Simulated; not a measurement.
# interstitial H in Zn: molecular dynamics, part 3 of 3

Aim: see whether the interstitial stays in its void or moves on. The start is relaxed first. Runs: 200 steps of 0.5 fs at constant energy, with velocities drawn for 1200 K; 200 steps of 0.5 fs under a Langevin thermostat at 840 K. The host cell (hcp) has 12 atoms; the extra atom is the last.

DFT PBEsol, plane waves, PAW, scalar-relativistic, no spin polarisation. The steps go on from the part before.

## (10) Snapshots as a file

Extended XYZ, with forces in eV/Å:

```xyz
13
Lattice="5.320 0.000 0.000 -3.990 6.911 0.000 0.000 0.000 4.937" Properties=species:S:1:pos:R:3:forces:R:3 pbc="T T T" time_fs=12.5 T=671 dE=-0.0628
Zn    0.106    0.249   -0.609   -0.411   -0.383    0.419
Zn    0.112    1.479    1.902   -0.264   -0.533    0.056
Zn   -1.694    2.730    0.223    0.348   -0.879    0.226
Zn   -1.167    3.794    2.533   -0.246   -0.640    0.149
Zn   -2.787    4.908    0.086   -0.227   -0.035   -0.365
Zn   -2.816    5.761    2.444   -0.385    0.124    0.189
Zn    2.873    0.039    0.334   -0.103    0.373   -0.262
Zn    3.070    1.590    2.989    0.043   -0.097   -0.187
Zn    1.191    2.347   -0.268    0.055    0.654    0.075
Zn    1.473    3.484    2.257    0.199    0.423   -0.163
Zn   -0.099    4.622    0.099    0.270    0.236    0.001
Zn   -0.139    5.891    2.734    0.670    0.628   -0.065
H     2.367    0.095    2.392    0.050    0.134   -0.074
13
Lattice="5.320 0.000 0.000 -3.990 6.911 0.000 0.000 0.000 4.937" Properties=species:S:1:pos:R:3:forces:R:3 pbc="T T T" time_fs=25.0 T=775 dE=0.0323
Zn    0.138    0.193   -0.602   -0.329    0.106    0.530
Zn    0.106    1.459    1.833   -0.109   -0.371    0.134
Zn   -1.731    2.739    0.245    0.615   -1.036    0.334
Zn   -1.163    3.840    2.557   -0.369   -1.056   -0.008
Zn   -2.748    4.877    0.045   -0.233    0.266   -0.102
Zn   -2.815    5.781    2.459   -0.196    0.189   -0.158
Zn    2.863    0.030    0.445   -0.059    0.403   -0.388
Zn    3.120    1.610    2.967    0.055    0.122   -0.078
Zn    1.185    2.418   -0.292   -0.112    0.093    0.055
Zn    1.473    3.503    2.293    0.127    0.239   -0.277
Zn   -0.046    4.624    0.063    0.036    0.269    0.218
Zn   -0.109    5.869    2.738    0.778    0.929   -0.131
H     2.443    0.099    2.683   -0.198   -0.149   -0.124
13
Lattice="5.320 0.000 0.000 -3.990 6.911 0.000 0.000 0.000 4.937" Properties=species:S:1:pos:R:3:forces:R:3 pbc="T T T" time_fs=37.5 T=760 dE=0.1727
Zn    0.184    0.151   -0.616   -0.354    0.555    0.689
Zn    0.092    1.411    1.770   -0.004   -0.158    0.153
Zn   -1.738    2.712    0.254    0.722   -0.833    0.498
Zn   -1.181    3.846    2.581   -0.359   -1.054   -0.112
Zn   -2.746    4.867    0.004   -0.025    0.213    0.078
Zn   -2.853    5.793    2.458    0.202    0.129   -0.441
Zn    2.858    0.002    0.554   -0.035    0.401   -0.542
Zn    3.157    1.641    2.983   -0.200   -0.437   -0.189
Zn    1.182    2.514   -0.295   -0.171   -0.509    0.060
Zn    1.480    3.533    2.306   -0.014   -0.120   -0.383
Zn   -0.006    4.622   -0.001   -0.327    0.455    0.416
Zn   -0.050    5.828    2.702    0.466    1.241   -0.174
H     2.372    0.063    2.789    0.104    0.125   -0.051
13
Lattice="5.320 0.000 0.000 -3.990 6.911 0.000 0.000 0.000 4.937" Properties=species:S:1:pos:R:3:forces:R:3 pbc="T T T" time_fs=50.0 T=887 dE=0.4312
Zn    0.232    0.117   -0.639   -0.368    1.172    1.011
Zn    0.091    1.352    1.722    0.006    0.115    0.086
Zn   -1.706    2.679    0.262    0.571   -0.412    0.616
Zn   -1.186    3.863    2.624   -0.286   -0.919   -0.207
Zn   -2.766    4.896   -0.054    0.304   -0.255    0.362
Zn   -2.894    5.825    2.431    0.766   -0.129   -0.855
Zn    2.894   -0.013    0.654   -0.111    0.413   -0.700
Zn    3.167    1.620    3.015   -0.227   -0.376   -0.336
Zn    1.204    2.619   -0.310   -0.127   -1.054    0.194
Zn    1.495    3.586    2.316   -0.072   -0.489   -0.539
Zn   -0.013    4.625   -0.057   -0.549    0.680    0.608
Zn    0.036    5.855    2.688   -0.234    0.948   -0.264
H     2.207    0.089    2.859    0.327    0.302    0.022
13
Lattice="5.320 0.000 0.000 -3.990 6.911 0.000 0.000 0.000 4.937" Properties=species:S:1:pos:R:3:forces:R:3 pbc="T T T" time_fs=62.5 T=919 dE=0.6061
Zn    0.251    0.109   -0.655   -0.253    1.473    1.159
Zn    0.122    1.315    1.691   -0.036    0.280    0.147
Zn   -1.655    2.662    0.264    0.503   -0.264    0.668
Zn   -1.218    3.873    2.656    0.009   -0.702   -0.277
Zn   -2.752    4.910   -0.133    0.348   -0.546    0.530
Zn   -2.912    5.863    2.370    1.593    0.030   -0.926
Zn    2.938   -0.047    0.752   -0.248    0.578   -0.990
Zn    3.156    1.576    3.051   -0.121   -0.168   -0.369
Zn    1.253    2.641   -0.308   -0.307   -0.920    0.321
Zn    1.534    3.582    2.325   -0.182   -0.520   -0.632
Zn   -0.050    4.659   -0.071   -0.252    0.389    0.611
Zn    0.145    5.887    2.675   -1.109    0.311   -0.203
H     2.412   -0.029    2.992    0.052    0.059   -0.039
13
Lattice="5.320 0.000 0.000 -3.990 6.911 0.000 0.000 0.000 4.937" Properties=species:S:1:pos:R:3:forces:R:3 pbc="T T T" time_fs=75.0 T=719 dE=0.8581
Zn    0.232    0.150   -0.675    0.122    1.272    1.188
Zn    0.179    1.274    1.704   -0.066    0.518    0.047
Zn   -1.593    2.649    0.242    0.632   -0.273    0.868
Zn   -1.270    3.830    2.682    0.523   -0.260   -0.323
Zn   -2.713    4.896   -0.187    0.180   -0.283    0.446
Zn   -2.907    5.870    2.292    1.833    0.016   -0.655
Zn    2.949   -0.070    0.827   -0.302    0.734   -1.301
Zn    3.129    1.564    3.099   -0.185   -0.395   -0.502
Zn    1.305    2.632   -0.301   -0.553   -0.738    0.400
Zn    1.557    3.590    2.318   -0.457   -0.579   -0.680
Zn   -0.065    4.709   -0.060    0.030    0.036    0.520
Zn    0.226    5.914    2.684   -1.058   -0.577   -0.146
H     2.726   -0.275    2.764   -0.689    0.523    0.132
13
Lattice="5.320 0.000 0.000 -3.990 6.911 0.000 0.000 0.000 4.937" Properties=species:S:1:pos:R:3:forces:R:3 pbc="T T T" time_fs=87.5 T=613 dE=0.9349
Zn    0.189    0.175   -0.681    0.409    1.230    1.337
Zn    0.198    1.245    1.712   -0.147    0.716    0.019
Zn   -1.556    2.625    0.256    0.745   -0.162    0.818
Zn   -1.318    3.769    2.715    0.921    0.169   -0.294
Zn   -2.681    4.904   -0.190    0.022   -0.282    0.236
Zn   -2.879    5.849    2.222    1.484   -0.098   -0.337
Zn    2.967   -0.088    0.873   -0.194    0.950   -1.605
Zn    3.087    1.560    3.105   -0.109   -0.432   -0.488
Zn    1.367    2.577   -0.294   -0.875   -0.292    0.434
Zn    1.545    3.617    2.300   -0.680   -0.765   -0.581
Zn   -0.071    4.776   -0.049    0.258   -0.507    0.367
Zn    0.274    5.943    2.711   -1.751   -0.786   -0.242
H     2.603   -0.168    2.628   -0.077    0.257    0.338
13
Lattice="5.320 0.000 0.000 -3.990 6.911 0.000 0.000 0.000 4.937" Properties=species:S:1:pos:R:3:forces:R:3 pbc="T T T" time_fs=100.0 T=844 dE=0.8318
Zn    0.127    0.202   -0.657    0.601    0.945    1.196
Zn    0.229    1.241    1.720   -0.063    0.491    0.184
Zn   -1.498    2.579    0.287    0.600   -0.083    0.586
Zn   -1.347    3.710    2.769    1.036    0.526   -0.346
Zn   -2.632    4.898   -0.163   -0.289   -0.307    0.052
Zn   -2.836    5.800    2.184    1.022    0.225    0.161
Zn    2.975   -0.085    0.848   -0.281    1.165   -1.051
Zn    3.042    1.561    3.056    0.063   -0.190   -0.468
Zn    1.428    2.521   -0.287   -0.976    0.069    0.604
Zn    1.517    3.579    2.288   -0.665   -0.540   -0.566
Zn   -0.084    4.825   -0.043    0.601   -0.985    0.431
Zn    0.249    5.944    2.740   -1.300   -0.766   -0.673
H     2.668   -0.026    3.003   -0.347   -0.549   -0.107
```

Reading of run 2. Against a set 840 K the second half averages 738 K with a spread of 106 K (in equilibrium 13 atoms would scatter by about 190 K, over a far longer run); 59 meV/atom has gone into potential energy, and a thermostat that acts over some 50 fs has not made it up in 100 fs. The atom that moves most swings out by 1.18 Å (the median distance to the nearest neighbour, bonds to H left out, is 2.36 Å), and none ends a neighbour distance from its start. The interstitial H13 strays up to 1.18 Å from where this run began and ends 1.14 Å from it (the host's drift taken out).

## (11) Summary of results

This closing draws on all 3 parts.

| quantity | value |
| --- | --- |
| relaxation of the start | 3 moves, 0.207 eV lower |
| run 1: length | 200 steps of 0.5 fs |
| run 1: temperature, first and last step | 1200 and 682 K |
| run 1: temperature, second half | mean 649 K, from 519 to 697 K |
| run 1: potential energy, second half | +66 meV/atom from this run's first step |
| run 1: largest change of the total energy | 0.02 meV/atom |
| run 1: mean square displacement, second half | H 2.2, Zn 0.121 Å² |
| run 2: length | 200 steps of 0.5 fs |
| run 2: temperature, first and last step | 775 and 844 K |
| run 2: temperature, second half | mean 738 K, from 547 to 940 K |
| run 2: potential energy, second half | +59 meV/atom from this run's first step |
| run 2: mean square displacement, second half | H 1.1, Zn 0.081 Å² |

**Reading.** Mean temperatures of the second halves: 649 K, 738 K. In the last run: the interstitial H13 strays up to 1.18 Å from where this run began and ends 1.14 Å from it (the host's drift taken out). Averages from a run of 100 fs with 13 atoms are rough. The nuclei move classically, without zero-point motion, which matters most for hydrogen. The cell holds an odd number of electrons and spin is off, so an unpaired electron is smeared over both spins.

Wall-clock times with 13 atoms in the input: PBEsol relaxation, 27 s; PBEsol dynamics run (2 runs), 12 to 17 min each. They ran on one thread of Arm Neoverse V1. Launch command: `dft run input.yaml --threads 1 --pin off --max-ram 3072MiB --backend cpu --events-out ev --progress --plain --runs-dir out`. The times give a sense of scale, and aren't a controlled comparison. The machines were shared, and the program was a development build.
